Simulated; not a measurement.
# LiOs3: candidate structures, part 3 of 4

Which of 2 starting structures gives the lowest energy for LiOs3? Each is relaxed alike.

DFT PBE, scalar-relativistic, plane waves, PAW. Earlier steps stand in the parts before.

## 4. Full relaxation (candidate A)

Input file input.yaml:

```yaml
crystal:
  lattice:
    - [5.3975833773, 0.0, 0.0]
    - [-2.6987916886, 4.6744443238, 0.0]
    - [0.0, 0.0, 4.272651967]
  atoms:
    - { symbol: Li, position: [0.3333333333, 0.6666666667, 0.25] }
    - { symbol: Li, position: [0.6666666667, 0.3333333333, 0.75] }
    - { symbol: Os, position: [0.8266462041, 0.6532924082, 0.25] }
    - { symbol: Os, position: [0.1733537959, 0.8266462041, 0.75] }
    - { symbol: Os, position: [0.3467075918, 0.1733537959, 0.25] }
    - { symbol: Os, position: [0.1733537959, 0.3467075918, 0.75] }
    - { symbol: Os, position: [0.8266462041, 0.1733537959, 0.25] }
    - { symbol: Os, position: [0.6532924082, 0.8266462041, 0.75] }
basis:
  ecutwfc: 420
kpoints:
  mp_grid: { grid: [12, 12, 10] }
hamiltonian:
  xc: pbe
scf:
  occupations: { method: gaussian, width: 0.1 }
output:
  forces: true
  stress: true
  eigenvalues: true
relax:
  adjacent_minimum: "off"
  f_tol: 0.01
  max_steps: 80
  cell: { stress_tol: 0.05 }
```

Command:

```
$ dft run input.yaml --threads 1 --pin off --max-ram 2560MiB --backend cpu --events-out ev --progress --plain --runs-dir out
```

Log:

```text
Warning: RAYON_NUM_THREADS=1 ignored (pool sized by the plan → 1); use --threads N
Engine: dft, aarch64-unknown-linux-gnu
Pseudopotentials: kind: paw
Pseudopotential: Li, paw, valence charge 3, recommended cutoff 420 eV (normal), Li.paw
Pseudopotential: Os, paw, valence charge 16, recommended cutoff 420 eV (normal), Os.paw
Functional definition: PBE
  parameter kappa = 0.804
  parameter beta = 0.06672455060314922
  exchange = pbe_x(kappa = kappa, mu = beta*pi^2/3)
  correlation = pbe_c(beta = beta)
Crystal: 8 atoms, lattice volume = 107.802 Å³
Basis set: ecut = 420 eV, 2097 PW (Γ), exchange–correlation on 80×80×60 points (8 copies of the dense FFT grid, shifted against one another)
Bands: 62, of which v1, the nominal top of the filled ones, is band 51 counted from 1 (50 counted from 0)
Symmetry: 24 space group operations
Space group: P63/mmc (ITA 194), of the structure as read, at distance tolerance 4.8e-5 Å
k-points: 114 of 1440
Non-local potential: Li, projectors of the file, l = 0: 3, l = 1: 2, l = 2: 1
Non-local potential: Os, projectors of the file, l = 0: 3, l = 1: 2, l = 2: 2, l = 3: 1
PAW form: soft (Blöchl's): semilocal exchange-correlation on the pseudo side does not see the compensation charge
PAW one-centre angular grid: Li, 110 points (default); XC on 64 Gauss nodes
PAW one-centre angular grid: Os, 590 points (default); XC on 64 Gauss nodes
Initial density: superposition of atomic densities (neutral atoms: chi_scale 0, normalization atom), corrected by the library's trained network
Initial wavefunctions: pseudopotential atomic-orbital guess
Functional: x = pbe(κ = 0.804, μ = 0.2195149727645171), c = pbe(β = 0.06672455060314922)
SCF iter   1: F=—  HF=-68713.975604 eV  |F-HF|=—  |Δ(HF+E_count)|=         —  Δρ=1.11e-2  dr2=5.14e-2  ethr=1.77e-3  ⟨swp⟩=5.9  Hψ=22971  notcnv=0
preconditioner: auto → Kerker (q_TF=auto, 2.703 Å⁻¹)  [metal: Δε(μ)=0.003 eV  Ē_g=5.437 eV  σ=0.100 eV  W_gap=0.02  n_scr=32 (ndim 8)  ℏωp=25.3 eV  f_vac=0.000  D(μ)=6.42/eV (n_scr^D=70)]
SCF iter   2: F=—  HF=-68713.974561 eV  |F-HF|=—  |Δ(HF+E_count)|=   1.04e-3  Δρ=6.07e-3  dr2=1.53e-2  ethr=5.03e-5  ⟨swp⟩=1.8  Hψ=8789  notcnv=0
SCF iter   3: F=—  HF=-68713.974640 eV  |F-HF|=—  |Δ(HF+E_count)|=   7.90e-5  Δρ=6.96e-4  dr2=2.70e-4  ethr=1.50e-5  ⟨swp⟩=2.5  Hψ=11072  notcnv=0
SCF iter   4: F=—  HF=-68713.974673 eV  |F-HF|=—  |Δ(HF+E_count)|=   3.32e-5  Δρ=1.08e-4  dr2=8.48e-6  ethr=2.64e-7  ⟨swp⟩=1.2  Hψ=7044  notcnv=0
SCF iter   5: F=—  HF=-68713.974741 eV  |F-HF|=—  |Δ(HF+E_count)|=   6.81e-5  Δρ=2.28e-5  dr2=5.80e-7  ethr=8.32e-9  ⟨swp⟩=2.1  Hψ=9079  notcnv=0
SCF iter   6: F=-68713.974741 eV  HF=-68713.974741 eV  |F-HF|=2.03e-8  |Δ(HF+E_count)|=   1.79e-8  Δρ=4.46e-6  dr2=3.52e-8  ethr=9.80e-11  ⟨swp⟩=7.9  Hψ=24627  notcnv=0
SCF 1 converged in 6 iterations: F = -68713.974741 eV  dr2 = 3.52e-8
relax step   1: F+E_penalty+E_count = -68713.97474092 eV  Δ(F+E_penalty+E_count) = +0.000e0 eV  max|allowed force component| = 8.926e-2 eV/Å  Δτ_max = 0.0000 Å  P = +0.257 GPa  Ω = 107.802 Å³  (6 SCF iters, dr2 threshold 1.00e-7 eV, accepted)
Crystal: 8 atoms, lattice volume = 108.151 Å³
Initial density: handed on by an earlier stage of this run
Initial wavefunctions: those handed on with the density
iter 1 solved again at ethr=5.41e-7 eV; its pass at ethr=3.10e-3 eV (dr2=5.52e-4 eV) is discarded
SCF iter   1: F=—  HF=-68713.974848 eV  |F-HF|=—  |Δ(HF+E_count)|=         —  Δρ=6.74e-4  dr2=6.12e-4  ethr=5.41e-7  ⟨swp⟩=2.0  Hψ=26985  notcnv=0
preconditioner: auto → Kerker (q_TF=auto, 2.702 Å⁻¹)  [metal: Δε(μ)=0.006 eV  Ē_g=5.420 eV  σ=0.100 eV  W_gap=0.03  n_scr=32 (ndim 8)  ℏωp=25.2 eV  f_vac=0.000  D(μ)=6.51/eV (n_scr^D=70)]
SCF iter   2: F=—  HF=-68713.974839 eV  |F-HF|=—  |Δ(HF+E_count)|=   8.96e-6  Δρ=3.79e-4  dr2=2.13e-4  ethr=5.41e-7  ⟨swp⟩=1.0  Hψ=7068  notcnv=0
SCF iter   3: F=—  HF=-68713.974789 eV  |F-HF|=—  |Δ(HF+E_count)|=   4.93e-5  Δρ=4.69e-5  dr2=5.15e-6  ethr=2.09e-7  ⟨swp⟩=2.0  Hψ=9852  notcnv=0
iter 4 did not close the SCF: its close was put off for the readings that it lacked (scf_convergence_deferred on its scf_iter line)
SCF iter   4: F=-68713.974788 eV  HF=-68713.974788 eV  |F-HF|=4.76e-8  |Δ(HF+E_count)|=   1.40e-6  Δρ=1.30e-5  dr2=1.31e-7  ethr=5.05e-9  ⟨swp⟩=2.0  Hψ=9856  notcnv=0
iter 5 did not close the SCF: its close was put off for the readings that it lacked (scf_convergence_deferred on its scf_iter line)
SCF iter   5: F=-68713.974788 eV  HF=-68713.974788 eV  |F-HF|=9.79e-9  |Δ(HF+E_count)|=   1.67e-8  Δρ=2.94e-6  dr2=1.63e-8  ethr=1.29e-10  ⟨swp⟩=2.0  Hψ=9958  notcnv=0
SCF iter   6: F=-68713.974788 eV  HF=-68713.974788 eV  |F-HF|=9.17e-10  |Δ(HF+E_count)|=   3.45e-9  Δρ=6.66e-7  dr2=1.25e-9  ethr=1.60e-11  ⟨swp⟩=1.7  Hψ=17365  notcnv=0
SCF 2 converged in 6 iterations: F = -68713.974788 eV  dr2 = 1.25e-9
relax step   2: F+E_penalty+E_count = -68713.97478788 eV  Δ(F+E_penalty+E_count) = -4.696e-5 eV  max|allowed force component| = 6.828e-2 eV/Å  Δτ_max = 0.0046 Å  P = -0.562 GPa  Ω = 108.151 Å³  energy of the carried Pulay correction = -1.393e-4 eV  (6 SCF iters, dr2 threshold 8.00e-7 eV, accepted)
Crystal: 8 atoms, lattice volume = 107.908 Å³
Basis set: ecut = 420 eV, 2085 PW (Γ), exchange–correlation on 80×80×60 points (8 copies of the dense FFT grid, shifted against one another)
iter 1 solved again at ethr=9.50e-8 eV; its pass at ethr=3.10e-3 eV (dr2=9.69e-5 eV) is discarded
SCF iter   1: F=—  HF=-68713.975725 eV  |F-HF|=—  |Δ(HF+E_count)|=         —  Δρ=2.81e-4  dr2=1.03e-4  ethr=9.50e-8  ⟨swp⟩=2.3  Hψ=26746  notcnv=0
preconditioner: auto → Kerker (q_TF=auto, 2.703 Å⁻¹)  [metal: Δε(μ)=0.006 eV  Ē_g=5.436 eV  σ=0.100 eV  W_gap=0.03  n_scr=32 (ndim 8)  ℏωp=25.3 eV  f_vac=0.000  D(μ)=6.50/eV (n_scr^D=70)]
SCF iter   2: F=—  HF=-68713.975782 eV  |F-HF|=—  |Δ(HF+E_count)|=   5.75e-5  Δρ=1.59e-4  dr2=3.62e-5  ethr=9.50e-8  ⟨swp⟩=1.0  Hψ=7068  notcnv=0
iter 3 did not close the SCF: its close was put off for the readings that it lacked (scf_convergence_deferred on its scf_iter line)
SCF iter   3: F=-68713.975774 eV  HF=-68713.975774 eV  |F-HF|=4.51e-7  |Δ(HF+E_count)|=   8.15e-6  Δρ=1.81e-5  dr2=6.51e-7  ethr=3.55e-8  ⟨swp⟩=2.0  Hψ=9872  notcnv=0
iter 4 did not close the SCF: its close was put off for the readings that it lacked (scf_convergence_deferred on its scf_iter line)
SCF iter   4: F=-68713.975774 eV  HF=-68713.975774 eV  |F-HF|=2.95e-9  |Δ(HF+E_count)|=   1.79e-7  Δρ=4.40e-6  dr2=1.32e-8  ethr=6.39e-10  ⟨swp⟩=2.0  Hψ=9883  notcnv=0
iter 5 did not close the SCF: its close was put off for the readings that it lacked (scf_convergence_deferred on its scf_iter line)
SCF iter   5: F=-68713.975774 eV  HF=-68713.975774 eV  |F-HF|=6.11e-10  |Δ(HF+E_count)|=   1.22e-9  Δρ=9.99e-7  dr2=1.38e-9  ethr=1.29e-11  ⟨swp⟩=2.0  Hψ=9889  notcnv=0
SCF iter   6: F=-68713.975774 eV  HF=-68713.975774 eV  |F-HF|=4.37e-11  |Δ(HF+E_count)|=  2.76e-10  Δρ=1.92e-7  dr2=5.23e-11  ethr=1.35e-12  ⟨swp⟩=1.0  Hψ=17160  notcnv=0
SCF 3 converged in 6 iterations: F = -68713.975774 eV  dr2 = 5.23e-11
relax step   3: F+E_penalty+E_count = -68713.97577392 eV  Δ(F+E_penalty+E_count) = -9.860e-4 eV  max|allowed force component| = 1.174e-4 eV/Å  Δτ_max = 0.0021 Å  P = +0.022 GPa  Ω = 107.908 Å³  energy of the carried Pulay correction = -4.232e-5 eV  (6 SCF iters, dr2 threshold 8.00e-7 eV, accepted)
Initial wavefunctions: pseudopotential atomic-orbital guess (no wavefunctions were taken with the density)
iter 1 solved again at ethr=7.70e-8 eV; its pass at ethr=3.10e-3 eV (dr2=7.85e-5 eV) is discarded
SCF iter   1: F=—  HF=-68713.975750 eV  |F-HF|=—  |Δ(HF+E_count)|=         —  Δρ=5.09e-6  dr2=4.76e-9  ethr=7.70e-8  ⟨swp⟩=3.0  Hψ=39211  notcnv=0
eigensolver tolerance schedule: the retry pair's looser diagonalisation over-reported the residual by 16507.55 of it (diagonalisation noise at 0.69 of the residual, at the tolerance the schedule requests for it); recorded, not acted on — ethr = c·dr2/N_el stays at c = 1.0e-1
preconditioner: auto → Kerker (q_TF=auto, 2.703 Å⁻¹)  [metal: Δε(μ)=0.006 eV  Ē_g=5.435 eV  σ=0.100 eV  W_gap=0.03  n_scr=32 (ndim 8)  ℏωp=25.3 eV  f_vac=0.000  D(μ)=6.50/eV (n_scr^D=70)]
SCF iter   2: F=—  HF=-68713.975819 eV  |F-HF|=—  |Δ(HF+E_count)|=   6.91e-5  Δρ=2.84e-6  dr2=1.23e-9  ethr=4.66e-12  ⟨swp⟩=3.0  Hψ=14802  notcnv=0
iter 3 did not close the SCF: its close was put off for the readings that it lacked (scf_convergence_deferred on its scf_iter line)
SCF iter   3: F=-68713.975819 eV  HF=-68713.975819 eV  |F-HF|=4.37e-11  |Δ(HF+E_count)|=  6.26e-10  Δρ=5.62e-7  dr2=6.12e-11  ethr=1.21e-12  ⟨swp⟩=2.6  Hψ=11657  notcnv=0
iter 4 did not close the SCF: its close was put off for the readings that it lacked (scf_convergence_deferred on its scf_iter line)
SCF iter   4: F=-68713.975819 eV  HF=-68713.975819 eV  |F-HF|=0.00e0  |Δ(HF+E_count)|=  2.91e-11  Δρ=8.77e-8  dr2=3.90e-12  ethr=1.00e-12  ⟨swp⟩=1.0  Hψ=7068  notcnv=0
iter 5 did not close the SCF: its close was put off for the readings that it lacked (scf_convergence_deferred on its scf_iter line)
SCF iter   5: F=-68713.975819 eV  HF=-68713.975819 eV  |F-HF|=0.00e0  |Δ(HF+E_count)|=  1.46e-11  Δρ=1.43e-8  dr2=2.17e-13  ethr=1.00e-12  ⟨swp⟩=1.0  Hψ=7068  notcnv=0
iter 6 did not close the SCF: its close was put off for the readings that it lacked (scf_convergence_deferred on its scf_iter line)
SCF iter   6: F=-68713.975819 eV  HF=-68713.975819 eV  |F-HF|=1.46e-11  |Δ(HF+E_count)|=  1.46e-11  Δρ=3.14e-9  dr2=1.04e-14  ethr=1.00e-12  ⟨swp⟩=1.0  Hψ=7068  notcnv=0
SCF iter   7: F=-68713.975819 eV  HF=-68713.975819 eV  |F-HF|=2.91e-11  |Δ(HF+E_count)|=  1.46e-11  Δρ=8.56e-10  dr2=5.24e-16  ethr=1.00e-12  ⟨swp⟩=1.1  Hψ=14701  notcnv=0
SCF 4 converged in 7 iterations: F = -68713.975819 eV  dr2 = 5.24e-16
relax step   4: F+E_penalty+E_count = -68713.97581944 eV  Δ(F+E_penalty+E_count) = -4.553e-5 eV  max|allowed force component| = 1.275e-4 eV/Å  Δτ_max = 0.0000 Å  P = +0.022 GPa  Ω = 107.908 Å³  stress off target by 4.07e-2 GPa  SCF on the basis re-selected at this cell (its energy is not comparable with the rows above)  (7 SCF iters)
basis re-selected at this cell: Δ(F+E_penalty+E_count) = -4.553e-5 eV, ΔP = -0.001 GPa vs the last step (what re-selecting the basis moved, of the pressure what is left beyond the Pulay correction that the steps carried, after the strain that the cell walked since its last selection, with what the two solves' SCF thresholds leave and, on support functions, any second-order correction that the steps lacked; it is no measure of the basis error at this ecutwfc). This SCF's stress stands 4.07e-2 GPa from its target on what of the cell is left free (relax.cell.stress_tol is 5.00e-2 GPa) and its largest allowed force component is 1.28e-4 eV/Å (relax.f_tol is 1.00e-2 eV/Å): within both
SCF converged after 7 iterations
Free energy (F): -68713.975819 eV
Harris-Foulkes:  -68713.975819 eV  (|F-HF|=2.91e-11)
Internal energy: -68713.943342 eV  (E = F + TS)
E sigma→0 (E₀):  -68713.959581 eV
Entropy (-TS):   -0.032478 eV (-4.060 meV/atom)
Fermi energy:    20.547237 eV
--- Per-component energies (eV) ---
  E_band       = -937.031121
  E_kinetic    = 3415.624649
  E_local      = -6376.885594  (includes V_loc(G=0)·N_el)
  E_nonlocal   = -75.442020
  E_hartree    = 2555.392737
  E_xc         = -1619.628596
  E_vxc        = -1729.110229  (∫ρ·V_xc dr)
  E_paw        = -54112.722587  (= ΣΔE_a)
  E_vpaw       = -1282.002969  (= ΣTr[D̂ρ^β])
  E_aug_tail   = -0.000432  (compensation charges beyond the density's cutoff)
  E_ewald      = -12500.281499
  E_smearing   = -0.032478  (= −TS)
  E_closure    = 0.000000  (closes the sum)
  Σ components = -68713.975819   (vs F -68713.975819, Δ=0.00e0)
--- Forces (eV/Å), atoms counted from 1 ---
  atom   1  Li     0.00000000    -0.00000000     0.00000000
  atom   2  Li    -0.00000000     0.00000000     0.00000000
  atom   3  Os     0.00000000     0.00012750     0.00000000
  atom   4  Os    -0.00011042     0.00006375     0.00000000
  atom   5  Os    -0.00011042    -0.00006375     0.00000000
  atom   6  Os    -0.00000000    -0.00012750     0.00000000
  atom   7  Os     0.00011042    -0.00006375     0.00000000
  atom   8  Os     0.00011042     0.00006375     0.00000000
  max |Σ_I F_I| component: 4.61e-18 eV/Å
--- Stress (GPa, compression-positive) ---
        0.040700       0.000000       0.000000
        0.000000       0.040700       0.000000
        0.000000       0.000000      -0.016025
  P = ⅓ Tr σ = 0.0218 GPa (0.218 kbar)
--- Band table (eV; the first three rows and the last of 114) ---
  k-point 0: bands = ["-65.7581", "-65.6845", "-65.6794", "-65.6794", "-65.6433", "-65.6433", "-25.7629", "-25.5887", "-25.5759", "-25.3054", "-25.3054", "-25.2759", "-25.2759", "-25.2663", "-25.2663", "-24.9581", "-24.9553", "-24.9553", "-24.8615", "-24.8198", "-24.8198", "-24.7493", "-24.7493", "-24.6667", "-23.9863", "-23.9833", "11.1226", "14.1897", "14.2653", "14.4445", "14.8394", "14.8394", "15.0832", "15.0832", "15.2836", "16.1738", "16.1738", "17.6048", "17.7213", "17.8050", "17.8050", "17.9652", "17.9652", "18.6055", "18.7186", "18.7186", "20.4315", "20.4315", "20.5851", "20.5851", "20.6912", "21.1882", "21.1882", "21.5995", "21.5995", "22.0747", "23.2009", "23.7496", "23.8482", "24.1369", "25.0926", "25.0926"]
  k-point 1: bands = ["-65.7563", "-65.6863", "-65.6785", "-65.6785", "-65.6442", "-65.6442", "-25.7605", "-25.6263", "-25.5259", "-25.3633", "-25.3633", "-25.2820", "-25.2820", "-25.2077", "-25.2077", "-24.9516", "-24.9516", "-24.9511", "-24.8793", "-24.8192", "-24.8192", "-24.7475", "-24.7475", "-24.6740", "-23.9846", "-23.9831", "11.2141", "14.1020", "14.2602", "14.4683", "14.8018", "14.8018", "15.1295", "15.1295", "15.4655", "16.2706", "16.2706", "17.1669", "17.1669", "17.3630", "17.7026", "18.6850", "18.6850", "18.7530", "18.7530", "19.0023", "20.2991", "20.4098", "20.4098", "20.4687", "20.4687", "21.1636", "21.1636", "21.6854", "21.6854", "21.9067", "23.0624", "23.6496", "23.8394", "24.1961", "24.8755", "24.8755"]
  k-point 2: bands = ["-65.7511", "-65.6915", "-65.6759", "-65.6759", "-65.6467", "-65.6467", "-25.7536", "-25.6587", "-25.4575", "-25.4172", "-25.4172", "-25.3217", "-25.3217", "-25.1248", "-25.1248", "-24.9440", "-24.9440", "-24.9308", "-24.9295", "-24.8168", "-24.8168", "-24.7450", "-24.7450", "-24.6951", "-23.9822", "-23.9808", "11.4783", "13.8891", "14.2902", "14.5398", "14.7442", "14.7442", "15.2515", "15.2515", "15.9001", "16.4640", "16.4640", "16.5695", "16.5695", "16.8283", "17.9931", "18.8888", "18.8888", "19.4145", "19.4922", "19.4922", "19.6047", "20.2741", "20.2741", "20.3393", "20.3393", "21.1300", "21.1300", "21.5065", "21.8199", "21.8199", "22.5207", "23.5681", "23.8138", "24.1515", "24.2744", "24.2744"]
  k-point 113: bands = ["-65.7064", "-65.7064", "-65.6764", "-65.6764", "-65.6613", "-65.6613", "-25.4950", "-25.4950", "-25.4249", "-25.4249", "-25.3602", "-25.3602", "-25.2349", "-25.2349", "-25.0984", "-25.0984", "-25.0371", "-25.0371", "-24.8949", "-24.8949", "-24.8114", "-24.8114", "-24.7574", "-24.7574", "-23.9714", "-23.9714", "14.3466", "14.3466", "14.7755", "14.7755", "15.8781", "15.8781", "16.0646", "16.0646", "16.2863", "16.2863", "16.4931", "16.4931", "17.1273", "17.1273", "17.2159", "17.2159", "17.8737", "17.8737", "18.5874", "18.5874", "18.8373", "18.8373", "19.5406", "19.5406", "19.6355", "19.6355", "21.3514", "21.3514", "21.4706", "21.4706", "22.0589", "22.0589", "22.5239", "22.5239", "22.7345", "22.7345"]
--- Relaxed structure (3 steps of the walk, 3 accepted, 1 SCFs on fresh bases) ---
  F+E_penalty+E_count = -68713.97581944 eV   max|allowed force component| = 1.275e-4 eV/Å   (the final SCF, on the basis selected at the relaxed cell)
  cell:  # Å, volume = 107.9078 Å³
    - [5.395724740934149, -2.885748459961932e-11, 0.0]
    - [-2.697862370442083, 4.67283469749161, 0.0]
    - [0.0, 0.0, 4.279790106241235]
  atoms:
    - { symbol: Li, position: [0.3333333333333334, 0.6666666666666667, 0.25] }
    - { symbol: Li, position: [0.6666666666666669, 0.3333333333333333, 0.75] }
    - { symbol: Os, position: [0.8263790341719267, 0.652758068343853, 0.25] }
    - { symbol: Os, position: [0.17362096582807346, 0.8263790341719265, 0.75] }
    - { symbol: Os, position: [0.34724193165614686, 0.1736209658280734, 0.25] }
    - { symbol: Os, position: [0.1736209658280735, 0.34724193165614686, 0.75] }
    - { symbol: Os, position: [0.8263790341719267, 0.17362096582807343, 0.25] }
    - { symbol: Os, position: [0.6527580683438533, 0.8263790341719266, 0.75] }
```

Run time: 2.8 min. Hardware: 1 thread of Arm Neoverse V1, shared host; peak memory 0.75 GiB.

Relaxation path:

```
step  E - E(step 1) (eV/cell)  largest force component (eV/Å)  pressure (GPa)  volume (Å³)
   1                   0.0000                          0.0893            0.26       107.80
   2                   0.0000                          0.0683           -0.56       108.15
   3                  -0.0010                          0.0001            0.02       107.91
   4                  -0.0011                          0.0001            0.02       107.91
```

Step 1 is the start. Step 4 repeats the geometry before it on a plane-wave basis chosen anew for that cell, so its energy need not be comparable with the rows above.

|  | before | after | change |
| --- | --- | --- | --- |
| a (Å) | 5.398 | 5.396 | 0.0 % |
| b (Å) | 5.398 | 5.396 | 0.0 % |
| c (Å) | 4.273 | 4.280 | +0.2 % |
| volume (Å³/atom) | 13.48 | 13.49 | +0.1 % |
| shortest distance (Å) | 2.591 | 2.585 | -0.2 % |
| space group (0.01 Å) | P6_3/mmc | P6_3/mmc | same |

The run keeps the 24 symmetry operations of the start, so it could not have lowered the symmetry.

## 5. Candidate B: Cu3Au (L1_2) type (Pm-3m, No. 221)

Symmetry: Pm-3m, No. 221, cubic system. The conventional cell has a = 3.705 Å, b = 3.705 Å, c = 3.705 Å, α = 90.00°, β = 90.00°, γ = 90.00°. Li (site symmetry m-3m) has 12 Os at 2.62 Å as nearest neighbours. Os (site symmetry 4/mmm) has 4 Li at 2.62 Å and 8 Os at 2.62 Å as nearest neighbours.

```xyz
4
Lattice="3.7054 0.0000 0.0000 0.0000 3.7054 0.0000 0.0000 0.0000 3.7054" Properties=species:S:1:pos:R:3 pbc="T T T"
Li    0.0000    0.0000    0.0000
Os    0.0000    1.8527    1.8527
Os    1.8527    0.0000    1.8527
Os    1.8527    1.8527    0.0000
```

## 6. Quick check of gap, pressure and forces (candidate B)

Input file input.yaml:

```yaml
crystal:
  lattice:
    - [3.7054443024, 0.0, 0.0]
    - [0.0, 3.7054443024, 0.0]
    - [0.0, 0.0, 3.7054443024]
  atoms:
    - { symbol: Li, position: [0.0, 0.0, 0.0] }
    - { symbol: Os, position: [0.0, 0.5, 0.5] }
    - { symbol: Os, position: [0.5, 0.0, 0.5] }
    - { symbol: Os, position: [0.5, 0.5, 0.0] }
basis:
  ecutwfc: 420
kpoints:
  mp_grid: { grid: [6, 6, 6] }
hamiltonian:
  xc: pbe
scf:
  occupations: { method: gaussian, width: 0.1 }
  lower_state_search: "off"
output:
  forces: true
  stress: true
  eigenvalues: true
```

Command:

```
$ dft run input.yaml --threads 1 --pin off --max-ram 2560MiB --backend cpu --events-out ev --progress --plain --runs-dir out
```

Log, cut to the lines that bear on the results:

```text
[...]
SCF converged after 6 iterations
Free energy (F): -34356.033140 eV
[...]
E sigma→0 (E₀):  -34356.026575 eV
Entropy (-TS):   -0.013129 eV (-3.282 meV/atom)
Fermi energy:    22.010237 eV
[...]
--- Forces (eV/Å), atoms counted from 1 ---
  atom   1  Li    -0.00000000    -0.00000000     0.00000000
  atom   2  Os     0.00000000    -0.00000000     0.00000000
  atom   3  Os     0.00000000    -0.00000000     0.00000000
  atom   4  Os     0.00000000    -0.00000000     0.00000000
[...]
--- Stress (GPa, compression-positive) ---
       22.675689       0.000000      -0.000000
       -0.000000      22.675689      -0.000000
        0.000000       0.000000      22.675689
  P = ⅓ Tr σ = 22.6757 GPa (226.757 kbar)
--- Band table (eV; the first three rows and the last of 20) ---
[...]
```

Run time: 1.6 s. Hardware: 1 thread of Arm Neoverse V1, shared host; peak memory 0.3 GiB.

The probe gives pressure 22.7 GPa, largest force 0.00 eV/Å, gap on this mesh none (metal). Stress or forces are large, so a loose relaxation on a coarse mesh comes first.

(Continued in part 4 of 4.)
